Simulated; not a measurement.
# C3H3Cl: atomisation energy, by script

How much energy holds C3H3Cl together? A script is to give an atomisation energy; the system is C3H3Cl. SMILES: C=C[C]Cl.

Computed with the Python package of the program. Level of theory: r2SCAN0/def2-SVP.

## 1. The system

Bond lengths: C1–C2 1.334 Å, C2–C3 1.495 Å, C3–Cl4 1.782 Å, C1–H5 1.086 Å, C1–H6 1.085 Å, C2–H7 1.085 Å. Angles: C1–C2–C3 121.2°, C1–C2–H7 119.7°, C3–C2–H7 119.0°, C2–C1–H5 120.9°, C2–C1–H6 120.0°, H5–C1–H6 119.0°, C2–C3–Cl4 110.5°.

c3h3cl.xyz, read by the script:

```xyz
7

C    -0.94600    0.14240   -0.17320
C     0.12500   -0.57060    0.18100
C     1.46710   -0.30550   -0.42210
Cl    2.11580    1.24970    0.15730
H    -0.86630    0.94710   -0.89810
H    -1.91440   -0.07890    0.26360
H     0.01880   -1.38400    0.89140
```

## 2. The code

Contents of tae.py:

```python
"""Atomisation energy of C3H3Cl at the given geometry."""

from collections import Counter

import dft as az


def energy(molecule, charge=0, unpaired=0):
    calc = (
        molecule.calculation()
        .basis(gaussian="def2-SVP")
        .functional("r2scan0")
    )
    if charge:
        calc = calc.charge(charge)
    if unpaired:
        calc = calc.spin("collinear", total=unpaired)
    return calc.run(threads=1, pin="off").report["free_energy_ev"]


def main() -> None:
    geometry = az.Crystal.molecule_from_extxyz("c3h3cl.xyz")

    # Hund ground states
    unpaired = {"C": 2, "Cl": 1, "H": 1}
    counts = Counter(site.symbol for site in geometry.cartesian_sites)
    atom_energy = {s: energy(az.Crystal.molecule().atom(s, (0, 0, 0)), 0, unpaired[s]) for s in counts}
    whole = energy(geometry, 0, 2)
    for s, e in atom_energy.items():
        print(f"{s:2s} x{counts[s]}  {e:14.5f} eV")
    print(f"C3H3Cl: {whole:.5f} eV")
    split = sum(counts[s] * e for s, e in atom_energy.items()) - whole
    print(f"atomisation energy (no zero-point term): {split:.3f} eV, {split / sum(counts.values()):.3f} eV an atom")


if __name__ == "__main__":
    main()
```

## 3. The input behind the calls

The engine receives this input (first run):

```yaml
crystal:
  periodic: [false, false, false]
  atoms:
    - { symbol: C, position_ang: [0.0, 0.0, 0.0] }
basis:
  gaussian:
    orbitals: def2-SVP
hamiltonian:
  xc: r2scan0
magnetization:
  spin_polarized: true
  initial_magnetization: 2.0
```

## 4. The run

On the command line:

```sh
$ python tae.py
```

Log:

```text
C  x3     -1028.27257 eV
Cl x1    -12516.15069 eV
H  x3       -13.58464 eV
C3H3Cl: -15668.61829 eV
atomisation energy (no zero-point term): 26.896 eV, 3.842 eV an atom
```

Wall time 11 s (1 thread of Arm Neoverse V1, shared host); peak memory 0.26 GiB.

## 5. What changed from run to run

The engine's inputs for the other runs:

Run 2, against run 1:

```diff
@@ -4 +4 @@
-    - { symbol: C, position_ang: [0.0, 0.0, 0.0] }
+    - { symbol: Cl, position_ang: [0.0, 0.0, 0.0] }
@@ -12 +12 @@
-  initial_magnetization: 2.0
+  initial_magnetization: 1.0
```

Run 3, against run 1:

```diff
@@ -4 +4 @@
-    - { symbol: C, position_ang: [0.0, 0.0, 0.0] }
+    - { symbol: H, position_ang: [0.0, 0.0, 0.0] }
@@ -12 +12 @@
-  initial_magnetization: 2.0
+  initial_magnetization: 1.0
```

Run 4, against run 1:

```diff
@@ -4 +4,7 @@
-    - { symbol: C, position_ang: [0.0, 0.0, 0.0] }
+    - { symbol: C, position_ang: [-0.946, 0.1424, -0.1732] }
+    - { symbol: C, position_ang: [0.125, -0.5706, 0.181] }
+    - { symbol: C, position_ang: [1.4671, -0.3055, -0.4221] }
+    - { symbol: Cl, position_ang: [2.1158, 1.2497, 0.1573] }
+    - { symbol: H, position_ang: [-0.8663, 0.9471, -0.8981] }
+    - { symbol: H, position_ang: [-1.9144, -0.0789, 0.2636] }
+    - { symbol: H, position_ang: [0.0188, -1.384, 0.8914] }
```

## 6. The runs side by side

From the records of these 4 runs:

```
run  system  unpaired or total moment  energy (eV)  <S²>  SCF cycles  CPU time (s)
  1       C                         2   -1028.2726  2.00          10          0.45
  2      Cl                         1  -12516.1507  0.75          13          0.74
  3       H                         1     -13.5846  0.75           6          0.28
  4  C3H3Cl                         2  -15668.6183  2.04          28           9.1
```

Totals carry meaning only in balanced differences at one level of theory.

## 7. Outcome

```
                         quantity      value
atomisation energy, no zero point  26.896 eV
                    runs compared          4
```

Zero-point motion and spin-orbit terms of the atoms are left out, and both would lower it. 26.896 eV from the electronic energies, without the zero-point term. Notes:
- The geometry is a force-field or estimated start, not a minimum of this method, and the basis set is short of its limit. All parts are taken at fixed geometry, without zero-point energy.
- The run takes the species as open-shell (spin multiplicity 3), which needn't be its ground state.
